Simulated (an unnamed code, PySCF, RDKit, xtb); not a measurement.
# Isomers of CH9O2PSi3, a sample narrowed down, part 2 of 2

Which of a sample of isomers of CH9O2PSi3 is the most stable in the gas at 298.15 K, and what are its properties? The sample is small against all isomers, and the most stable one of this formula need not be in it.

xtb, the unnamed code and PySCF; isolated molecules. The steps go on from the part before.

## Step 10: c889c at MP2/def2-TZVPP

input.yaml reads:

```yaml
crystal:
  periodic: [false, false, false]
  atoms:
    - symbol: C
      position_ang: [1.497079, -2.526199, -1.528231]
    - symbol: O
      position_ang: [0.983279, -1.063774, 0.857032]
    - symbol: O
      position_ang: [0.057171, 0.062969, -1.475432]
    - symbol: P
      position_ang: [-1.913665, -1.911750, -0.547919]
    - symbol: Si
      position_ang: [0.337624, -1.378555, -0.629802]
    - symbol: Si
      position_ang: [1.049730, -0.134814, 2.237647]
    - symbol: Si
      position_ang: [-1.628781, 0.067600, -1.676553]
    - symbol: H
      position_ang: [1.124756, -2.764841, -2.536026]
    - symbol: H
      position_ang: [2.483640, -2.043107, -1.625594]
    - symbol: H
      position_ang: [1.630121, -3.465450, -0.968601]
    - symbol: H
      position_ang: [2.111325, 0.900772, 2.098095]
    - symbol: H
      position_ang: [-0.261507, 0.534264, 2.482004]
    - symbol: H
      position_ang: [1.373535, -1.023388, 3.386956]
    - symbol: H
      position_ang: [-2.242124, 1.248342, -1.008952]
    - symbol: H
      position_ang: [-2.022397, 0.052095, -3.112984]
    - symbol: H
      position_ang: [-1.837293, -2.683242, -1.752237]
basis:
  gaussian:
    orbitals: def2-TZVPP
correlation:
  method: mp2
  frozen_orbitals: {H: 0, O: 1, Si: 5, C: 1, P: 5}
```

Command:

```
dft run input.yaml --threads 4 --pin off --max-ram 7830MiB --events-out events.jsonl --progress --plain --runs-dir runs
```

Output, cut to the lines that bear on the results:

```text
Warning: RAYON_NUM_THREADS=4 ignored (pool sized by the plan → 4); use --threads N
Functional definition: HF
  name "HF"
[...]
2244 factors; integrals over basis functions are off by at most 1.2e-3 eV
[...]
mean field -38115.37773647 eV, -1400.7142962842 hartree, gradient 2.0e-6 eV, S^2 0.000000; 0 other end points of the search recorded, 0 dependent functions left out
23 core orbitals not correlated: weight in the atoms' cores, before any rotation towards them, 1.000 or more for the frozen orbitals, at most 0.000 for the correlated occupied ones
reference -38115.37773647 eV, -1400.7142962842 hartree; 21, 21 occupied and 343, 343 virtual orbitals, 2244 factors
second order -31.45420347 eV of doubles, -0.00000000 eV of singles
Total energy: -38146.83193994 eV, -1401.8702169414 hartree
```

It took 16 s on 4 threads of Arm Neoverse V1, shared host; peak memory 1.5 GiB.

## Step 11: c206a at CCSD(T)/def2-SVP

input.yaml reads:

```yaml
basis:
  gaussian:
    orbitals: def2-SVP
crystal:
  periodic: [false, false, false]
  atoms:
    - {symbol: C, position_ang: [-0.560745, -0.133730, 1.023417]}
    - {symbol: O, position_ang: [0.813341, -0.495075, 1.187080]}
    - {symbol: O, position_ang: [-0.525560, -1.410062, -1.560973]}
    - {symbol: P, position_ang: [-1.660592, -3.366717, 0.868654]}
    - {symbol: Si, position_ang: [-1.441300, -1.349406, -0.161567]}
    - {symbol: Si, position_ang: [1.991047, -0.206588, 0.017767]}
    - {symbol: Si, position_ang: [1.080759, -1.135654, -1.972214]}
    - {symbol: H, position_ang: [-1.855079, -4.074876, -0.357559]}
    - {symbol: H, position_ang: [-0.251062, -3.601201, 0.901771]}
    - {symbol: H, position_ang: [-2.803214, -0.853610, -0.509567]}
    - {symbol: H, position_ang: [-1.037461, -0.142682, 2.019158]}
    - {symbol: H, position_ang: [-0.663868, 0.904897, 0.646117]}
    - {symbol: H, position_ang: [3.229276, -0.877003, 0.499663]}
    - {symbol: H, position_ang: [2.258098, 1.262751, -0.113658]}
    - {symbol: H, position_ang: [1.724869, -2.425639, -2.363962]}
    - {symbol: H, position_ang: [1.135415, -0.223450, -3.152359]}
correlation:
  method: ccsd_t
  frozen_orbitals: {H: 0, O: 1, Si: 5, C: 1, P: 5}
```

Command:

```
dft run input.yaml --threads 4 --pin off --max-ram 7830MiB --events-out events.jsonl --progress --plain --runs-dir runs
```

Output, cut to the lines that bear on the results:

```text
Warning: RAYON_NUM_THREADS=4 ignored (pool sized by the plan → 4); use --threads N
[... 2 set-up lines as earlier in the session ...]
[...]
1526 factors; integrals over basis functions are off by at most 1.2e-3 eV
[...]
mean field -38094.60761492 eV, -1399.9510083958 hartree, gradient 1.6e-6 eV, S^2 0.000000; 0 other end points of the search recorded, 0 dependent functions left out
23 core orbitals not correlated: weight in the atoms' cores, before any rotation towards them, 1.000 or more for the frozen orbitals, at most 0.000 for the correlated occupied ones
reference -38094.60761492 eV, -1399.9510083958 hartree; 21, 21 occupied and 115, 115 virtual orbitals, 1526 factors
second order -24.61969460 eV of doubles, -0.00000000 eV of singles
cycle   1  -25.91766802 eV  change    -1.3e0 eV  update   1.3e-1
[...]
cycle  10  -26.90478743 eV  change    6.2e-6 eV  update   2.1e-5
perturbative correction -0.77239511 eV, -0.0283849968 hartree
Total energy: -38122.28479746 eV, -1400.9681260939 hartree
```

It took 40 s on 4 threads of Arm Neoverse V1, shared host; peak memory 1.4 GiB.

## Step 12: Putting it together

Energies in kcal/mol from c889c; G adds the thermal terms to the CCSD(T)/def2-SVP + MP2/def2-TZVPP - MP2/def2-SVP energy.

| label | SMILES | spin | B3LYP/def2-SVP | HF/def2-SVP | MP2/def2-SVP | CCSD(T)/def2-SVP + MP2/def2-TZVPP - MP2/def2-SVP | G | share at equilibrium | T1 |
| --- | --- | --- | --- | --- | --- | --- | --- | --- | --- |
| c889c | [CH3][Si]1([O][SiH3])[O][SiH2][PH]1 ‡ | singlet | 0.0 | 0.0 | 0.0 | 0.0 | 0.0 | 100.0 % | 0.013 |
| c206a | P[Si@H]1CO[SiH2][SiH2]O1 | singlet | 48.6 | 51.9 | 55.5 | 56.9 | 56.9 | < 0.1 % | 0.013 |
| c889ct | [CH3][Si]([PH])([O][SiH2])[O][SiH3] ‡ | triplet | 52.7 | 32.4 | 56.9 | 60.6 | 56.9 | < 0.1 % | 0.013 |

‡ marks the bonded skeleton alone, with all bonds drawn single: no Lewis structure was assigned that passes a check against the bond lengths.

Lowest found: c889c, `[CH3][Si]1([O][SiH3])[O][SiH2][PH]1` ‡, a singlet. Bond lengths: C1–Si5 1.862 Å, O2–Si5 1.651 Å, O3–Si5 1.695 Å, P4–Si5 2.315 Å, O2–Si6 1.665 Å, O3–Si7 1.698 Å, P4–Si7 2.296 Å, C1–H8 1.101 Å, C1–H9 1.103 Å, C1–H10 1.101 Å, Si6–H11 1.490 Å, Si6–H12 1.492 Å, Si6–H13 1.488 Å, Si7–H14 1.489 Å, Si7–H15 1.489 Å, P4–H16 1.432 Å. Some angles: C1–Si5–O2 108.0°, C1–Si5–O3 112.7°, C1–Si5–P4 118.7°, O2–Si5–O3 110.6°, O2–Si5–P4 113.1°, O3–Si5–P4 93.0°, Si5–O2–Si6 150.3°, Si5–O3–Si7 103.0°, Si5–P4–Si7 70.3°, O3–Si7–P4 93.6°.

```xyz
16

C     1.4971   -2.5262   -1.5282
O     0.9833   -1.0638    0.8570
O     0.0572    0.0630   -1.4754
P    -1.9137   -1.9118   -0.5479
Si    0.3376   -1.3786   -0.6298
Si    1.0497   -0.1348    2.2376
Si   -1.6288    0.0676   -1.6766
H     1.1248   -2.7648   -2.5360
H     2.4836   -2.0431   -1.6256
H     1.6301   -3.4655   -0.9686
H     2.1113    0.9008    2.0981
H    -0.2615    0.5343    2.4820
H     1.3735   -1.0234    3.3870
H    -2.2421    1.2483   -1.0090
H    -2.0224    0.0521   -3.1130
H    -1.8373   -2.6832   -1.7522
```

‡ marks the bonded skeleton alone, with all bonds drawn single: no Lewis structure was assigned that passes a check against the bond lengths.

## Step 13: Density, orbitals and dipole (PBE0/def2-SVPD)

input.yaml reads:

```yaml
crystal:
  periodic: [false, false, false]
  atoms:
    - {symbol: C, position_ang: [1.497079, -2.526199, -1.528231]}
    - {symbol: O, position_ang: [0.983279, -1.063774, 0.857032]}
    - {symbol: O, position_ang: [0.057171, 0.062969, -1.475432]}
    - {symbol: P, position_ang: [-1.913665, -1.911750, -0.547919]}
    - {symbol: Si, position_ang: [0.337624, -1.378555, -0.629802]}
    - {symbol: Si, position_ang: [1.049730, -0.134814, 2.237647]}
    - {symbol: Si, position_ang: [-1.628781, 0.067600, -1.676553]}
    - {symbol: H, position_ang: [1.124756, -2.764841, -2.536026]}
    - {symbol: H, position_ang: [2.483640, -2.043107, -1.625594]}
    - {symbol: H, position_ang: [1.630121, -3.465450, -0.968601]}
    - {symbol: H, position_ang: [2.111325, 0.900772, 2.098095]}
    - {symbol: H, position_ang: [-0.261507, 0.534264, 2.482004]}
    - {symbol: H, position_ang: [1.373535, -1.023388, 3.386956]}
    - {symbol: H, position_ang: [-2.242124, 1.248342, -1.008952]}
    - {symbol: H, position_ang: [-2.022397, 0.052095, -3.112984]}
    - {symbol: H, position_ang: [-1.837293, -2.683242, -1.752237]}
basis:
  gaussian:
    orbitals: def2-SVPD
output: {forces: true, orbitals: {seedname: orbitals}}
total_charge: 0
magnetization:
  spin_polarized: false
hamiltonian:
  xc: {name: PBE0}
```

Command:

```
dft run input.yaml --threads 4 --pin off --max-ram 7830MiB --events-out events.jsonl --progress --plain --runs-dir runs
```

Output, cut to the lines that bear on the results:

```text
Warning: RAYON_NUM_THREADS=4 ignored (pool sized by the plan → 4); use --threads N
Functional definition: PBE0
  name "PBE0"
[...]
2095 factors; their error is unknown
[...]
mean field -38171.36528337 eV, -1402.7718006831 hartree, gradient 2.3e-5 eV, S^2 0.000000; 0 other end points of the search recorded, 0 dependent functions left out
[...]
reference -38171.36533393 eV, -1402.7718025412 hartree; 44, 44 occupied and 190, 190 virtual orbitals, 2095 factors
[...]
Atom 11 at    -0.261507     0.534264     2.482004 Å, force    -0.021678    -0.006971    -0.023721 eV/Å
Atom 12 at     1.373535    -1.023388     3.386956 Å, force     0.006481    -0.044501    -0.006138 eV/Å
Atom 13 at    -2.242124     1.248342    -1.008952 Å, force     0.017311     0.019048     0.037352 eV/Å
Atom 14 at    -2.022397     0.052095    -3.112984 Å, force     0.021447    -0.019010    -0.026040 eV/Å
Atom 15 at    -1.837293    -2.683242    -1.752237 Å, force     0.011320     0.019341     0.008552 eV/Å
Dipole moment:     0.087738    -0.125879    -0.119019 e Å
```

Run time: 11 s. Hardware: 4 threads of Arm Neoverse V1, shared host; peak memory 1.1 GiB.

## Step 14: Electronic excitations (TD-PBE0/def2-SVPD)

An in-house driver calls PySCF's response routines at TD-PBE0/def2-SVPD; it has no typed input.

Output:

```text
coarse grid: 15336 points
cycle   1  E = -1402.4022409337  dE =  5.361e-01  |g| = 9.859e-01  |ddm| = 6.127e+00
cycle   2  E = -1401.9669697678  dE =  4.353e-01  |g| = 1.760e+00  |ddm| = 3.459e+00
cycle   3  E = -1402.5859123793  dE = -6.189e-01  |g| = 1.545e-01  |ddm| = 2.410e+00
cycle   4  E = -1402.5912171723  dE = -5.305e-03  |g| = 7.188e-02  |ddm| = 4.534e-01
cycle   5  E = -1402.5923884306  dE = -1.171e-03  |g| = 2.588e-02  |ddm| = 1.377e-01
cycle   6  E = -1402.5925279180  dE = -1.395e-04  |g| = 3.988e-03  |ddm| = 3.611e-02
cycle   7  E = -1402.5925316329  dE = -3.715e-06  |g| = 9.375e-04  |ddm| = 9.227e-03
final grid: 129680 points
cycle   8  E = -1402.7719428987  dE = -1.088e-05  |g| = 9.491e-03  |ddm| = 9.109e-02
cycle   9  E = -1402.7719164470  dE =  2.645e-05  |g| = 1.496e-02  |ddm| = 2.741e-02
cycle  10  E = -1402.7719614296  dE = -4.498e-05  |g| = 1.253e-03  |ddm| = 1.755e-02
cycle  11  E = -1402.7719618382  dE = -4.086e-07  |g| = 1.551e-04  |ddm| = 2.368e-03
cycle  12  E = -1402.7719618429  dE = -4.716e-09  |g| = 9.306e-05  |ddm| = 4.264e-04
cycle  13  E = -1402.7719618446  dE = -1.736e-09  |g| = 2.788e-05  |ddm| = 1.405e-04
cycle  14  E = -1402.7719618448  dE = -1.676e-10  |g| = 4.737e-06  |ddm| = 5.092e-05
converged SCF energy = -1402.7719618448

Static polarisability (au): isotropic 120.029, principal 111.977 117.068 131.041

Singlet excitations
state   eV       nm        f      main configurations
  1   5.5083    225.1   0.00415   H->L 0.97
  2   6.0208    205.9   0.00568   H->L+1 0.48, H-1->L 0.31, H->L+2 0.14
  3   6.1164    202.7   0.01414   H->L+1 0.42, H-1->L 0.34, H->L+2 0.15
  4   6.4804    191.3   0.03630   H->L+2 0.49, H-1->L+1 0.23, H-1->L 0.20
  5   6.5978    187.9   0.14469   H-1->L+1 0.40, H->L+3 0.19, H->L+2 0.17
  6   6.7009    185.0   0.04809   H->L+3 0.41, H-1->L+1 0.25, H-1->L+2 0.13
  7   6.8783    180.3   0.01282   H->L+4 0.43, H->L+3 0.23, H-1->L+2 0.19
  8   7.0283    176.4   0.01707   H-2->L 0.85

Triplet excitations (Tamm-Dancoff, eV): 5.1210 5.2948 5.5927
```

The roots found:

| excited state | energy (eV) | strength |
| --- | --- | --- |
| 1 | 5.508 | 0.0042 |
| 2 | 6.021 | 0.0057 |
| 3 | 6.116 | 0.0141 |
| 4 | 6.480 | 0.0363 |
| 5 | 6.598 | 0.1447 |
| 6 | 6.701 | 0.0481 |
| 7 | 6.878 | 0.0128 |
| 8 | 7.028 | 0.0171 |

## Step 15: NMR shieldings (GIAO PBE0/pcSseg-1)

An in-house driver calls PySCF's response routines at GIAO PBE0/pcSseg-1; it has no typed input.

Output:

```text
coarse grid: 15336 points
cycle   1  E = -1402.9509967211  dE =  5.801e-01  |g| = 1.050e+00  |ddm| = 3.748e+00
cycle   2  E = -1402.5323339275  dE =  4.187e-01  |g| = 1.799e+00  |ddm| = 2.325e+00
cycle   3  E = -1403.1453115564  dE = -6.130e-01  |g| = 1.606e-01  |ddm| = 1.747e+00
cycle   4  E = -1403.1507864951  dE = -5.475e-03  |g| = 6.916e-02  |ddm| = 2.468e-01
cycle   5  E = -1403.1517977798  dE = -1.011e-03  |g| = 2.387e-02  |ddm| = 7.654e-02
cycle   6  E = -1403.1519021680  dE = -1.044e-04  |g| = 5.507e-03  |ddm| = 2.216e-02
cycle   7  E = -1403.1519075874  dE = -5.419e-06  |g| = 9.260e-04  |ddm| = 5.008e-03
final grid: 129680 points
cycle   8  E = -1403.2103784904  dE = -8.970e-06  |g| = 1.056e-02  |ddm| = 2.091e-02
cycle   9  E = -1403.2103495213  dE =  2.897e-05  |g| = 1.636e-02  |ddm| = 1.907e-02
cycle  10  E = -1403.2103988576  dE = -4.934e-05  |g| = 1.282e-03  |ddm| = 1.207e-02
cycle  11  E = -1403.2103992320  dE = -3.744e-07  |g| = 2.138e-04  |ddm| = 1.494e-03
cycle  12  E = -1403.2103992416  dE = -9.564e-09  |g| = 9.237e-05  |ddm| = 2.837e-04
cycle  13  E = -1403.2103992431  dE = -1.504e-09  |g| = 2.804e-05  |ddm| = 8.819e-05
cycle  14  E = -1403.2103992432  dE = -1.462e-10  |g| = 4.894e-06  |ddm| = 2.638e-05
converged SCF energy = -1403.2103992432

GIAO shielding tensors (ppm)
atom      isotropic    diamagn.    paramagn.     s11        s22        s33       span
  0 C      176.552     255.805     -79.253    164.543    172.513    192.601     28.059
  1 O      261.580     401.550    -139.970    203.296    274.399    307.047    103.751
  2 O      181.508     401.932    -220.424     71.505    193.058    279.961    208.456
  3 P      535.803     969.285    -433.482    370.316    577.594    659.499    289.183
  4 Si     340.713     881.432    -540.719    311.419    323.276    387.443     76.024
  5 Si     390.162     879.101    -488.939    347.440    358.616    464.429    116.989
  6 Si     354.018     879.915    -525.897    316.518    324.899    420.638    104.119
  7 H       30.970      29.152       1.818     26.623     29.367     36.921     10.299
  8 H       30.538      30.130       0.408     26.320     28.027     37.265     10.945
  9 H       30.738      28.336       2.402     26.897     28.443     36.874      9.977
 10 H       26.210      29.502      -3.292     22.803     24.401     31.426      8.623
 11 H       26.091      30.538      -4.447     22.408     25.363     30.501      8.093
 12 H       26.278      28.131      -1.852     22.847     24.438     31.551      8.704
 13 H       25.693      29.870      -4.177     22.482     23.560     31.038      8.557
 14 H       25.577      28.506      -2.928     22.776     23.177     30.779      8.003
 15 H       28.930      30.590      -1.660     25.507     26.606     34.676      9.169
```

Isotropic shieldings (absolute, not shifts):

| atoms | shielding (ppm) |
| --- | --- |
| C1 | 176.6 |
| O2 | 261.6 |
| O3 | 181.5 |
| P4 | 535.8 |
| Si5 | 340.7 |
| Si6 | 390.2 |
| Si7 | 354.0 |
| H8 | 30.97 |
| H9 | 30.54 |
| H10 | 30.74 |
| H11 | 26.21 |
| H12 | 26.09 |
| H13 | 26.28 |
| H14 | 25.69 |
| H15 | 25.58 |
| H16 | 28.93 |

## Step 16: The cation at the same geometry (PBE0/def2-SVPD)

Changes to input.yaml since step 13:

```diff
@@ -1 +1,3 @@
+basis:
+  gaussian: {orbitals: def2-SVPD}
 crystal:
@@ -19,10 +21,4 @@
     - {symbol: H, position_ang: [-1.837293, -2.683242, -1.752237]}
-basis:
-  gaussian:
-    orbitals: def2-SVPD
-output: {forces: true, orbitals: {seedname: orbitals}}
-total_charge: 0
-magnetization:
-  spin_polarized: false
-hamiltonian:
-  xc: {name: PBE0}
+total_charge: 1
+magnetization: {spin_polarized: true, initial_magnetization: 1}
+hamiltonian: {xc: pbe0}
```

Command:

```
dft run input.yaml --threads 4 --pin off --max-ram 7830MiB --events-out events.jsonl --progress --plain --runs-dir runs
```

Output, cut to the lines that bear on the results:

```text
Warning: RAYON_NUM_THREADS=4 ignored (pool sized by the plan → 4); use --threads N
[... 2 set-up lines as earlier in the session ...]
[...]
2095 factors; their error is unknown
[...]
mean field -38162.23646526 eV, -1402.4363228055 hartree, gradient 2.9e-5 eV, S^2 0.757574; 6 other end points of the search recorded, 0 dependent functions left out
reference -38162.23651549 eV, -1402.4363246512 hartree; 44, 43 occupied and 190, 191 virtual orbitals, 2095 factors
Total energy: -38162.23651549 eV, -1402.4363246512 hartree
```

Run time: 32 s. Hardware: 4 threads of Arm Neoverse V1, shared host; peak memory 1.4 GiB.

Difference from the parent: 9.13 eV.

## Step 17: The anion at the same geometry (PBE0/def2-SVPD)

Changes to input.yaml since step 16:

```diff
@@ -1,3 +1 @@
-basis:
-  gaussian: {orbitals: def2-SVPD}
 crystal:
@@ -21,4 +19,12 @@
     - {symbol: H, position_ang: [-1.837293, -2.683242, -1.752237]}
-total_charge: 1
-magnetization: {spin_polarized: true, initial_magnetization: 1}
-hamiltonian: {xc: pbe0}
+basis:
+  gaussian:
+    orbitals: def2-SVPD
+total_charge: -1
+magnetization:
+  spin_polarized: true
+  initial_magnetization: 1
+hamiltonian:
+  xc: pbe0
+scf:
+  lower_state_search: "off"
```

Command:

```
dft run input.yaml --threads 4 --pin off --max-ram 7830MiB --events-out events.jsonl --progress --plain --runs-dir runs
```

Output, cut to the lines that bear on the results:

```text
Warning: RAYON_NUM_THREADS=4 ignored (pool sized by the plan → 4); use --threads N
[... 2 set-up lines as earlier in the session ...]
[...]
2095 factors; their error is unknown
[...]
mean field -38170.50303358 eV, -1402.7401135880 hartree, gradient 5.5e-6 eV, S^2 0.752326; 0 other end points of the search recorded, 0 dependent functions left out
reference -38170.50308679 eV, -1402.7401155434 hartree; 45, 44 occupied and 189, 190 virtual orbitals, 2095 factors
Total energy: -38170.50308679 eV, -1402.7401155434 hartree
Checks for a lower state left out: stability, starts, cluster_reference, orbital_swaps, neighbouring_geometries, increment
```

Run time: 14 s. Hardware: 4 threads of Arm Neoverse V1, shared host; peak memory 1.1 GiB.

Parent less the species with the added electron: -0.86 eV. The extra electron isn't bound at this geometry, so the number measures the basis, not the molecule.

## Step 18: The triplet at the same geometry (PBE0/def2-SVPD)

Changes to input.yaml since step 17:

```diff
@@ -22,9 +22,6 @@
     orbitals: def2-SVPD
-total_charge: -1
 magnetization:
   spin_polarized: true
-  initial_magnetization: 1
+  initial_magnetization: 2
 hamiltonian:
-  xc: pbe0
-scf:
-  lower_state_search: "off"
+  xc: {name: PBE0}
```

Command:

```
dft run input.yaml --threads 4 --pin off --max-ram 7830MiB --events-out events.jsonl --progress --plain --runs-dir runs
```

Output, cut to the lines that bear on the results:

```text
Warning: RAYON_NUM_THREADS=4 ignored (pool sized by the plan → 4); use --threads N
[... 2 set-up lines as earlier in the session ...]
[...]
2095 factors; their error is unknown
[...]
mean field -38166.18088325 eV, -1402.5812774929 hartree, gradient 5.6e-6 eV, S^2 2.008664; 7 other end points of the search recorded, 0 dependent functions left out
reference -38166.18094344 eV, -1402.5812797050 hartree; 45, 43 occupied and 189, 191 virtual orbitals, 2095 factors
Total energy: -38166.18094344 eV, -1402.5812797050 hartree
```

Wall time 85 s (4 threads of Arm Neoverse V1, shared host); peak memory 2 GiB.

It lies 5.18 eV above the singlet.

## Step 19: Summary of results

This closing draws on all 2 parts.

```
                                           quantity                                                                    value
                             lowest structure found                           [CH3][Si]1([O][SiH3])[O][SiH2][PH]1 ‡, singlet
                                      next finalist             P[Si@H]1CO[SiH2][SiH2]O1, singlet, 56.9 kcal/mol higher in G
          share at equilibrium, among the finalists                                                                  100.0 %
                                             funnel  25 starts, 22 minima at GFN2-xTB, 6 screening runs, 3 relaxed, 3 ranked
                     dipole moment (PBE0/def2-SVPD)                                                                   0.93 D
                       HOMO energy (PBE0/def2-SVPD)                                                                 -7.33 eV
                       LUMO energy (PBE0/def2-SVPD)                                                                 -0.49 eV
                     HOMO–LUMO gap (PBE0/def2-SVPD)                                                                  6.84 eV
              lowest excitation (TD-PBE0/def2-SVPD)                                                      5.51 eV (f = 0.004)
       strongest of the states computed, same level                                                      6.60 eV (f = 0.145)
lowest triplet excitation, same level, Tamm-Dancoff                                                                  5.12 eV
                         vertical ionisation energy                                                                  9.13 eV
                         vertical electron affinity                       -0.86 eV (unbound: the value depends on the basis)
                      vertical triplet less singlet                                                                 +5.18 eV
```

What this shows: `[CH3][Si]1([O][SiH3])[O][SiH2][PH]1` ‡ comes out lowest. Among the finalists first place is clear (56.9 kcal/mol); structures outside the list aren't covered. B3LYP/def2-SVP, HF/def2-SVP and MP2/def2-SVP already put its bonding pattern lowest among the structures in one piece. 2 minima inside the window were never screened. Lowest found is not proven lowest: the search is finite, and each finalist counts with one conformer. Only 7 drawn patterns were tried, so whole families of isomers are missing, and the result ranks this sample alone. The lowest isomer need not be the one that is made and kept in a bottle, which depends on barriers.

‡ marks the bonded skeleton alone, with all bonds drawn single: no Lewis structure was assigned that passes a check against the bond lengths.
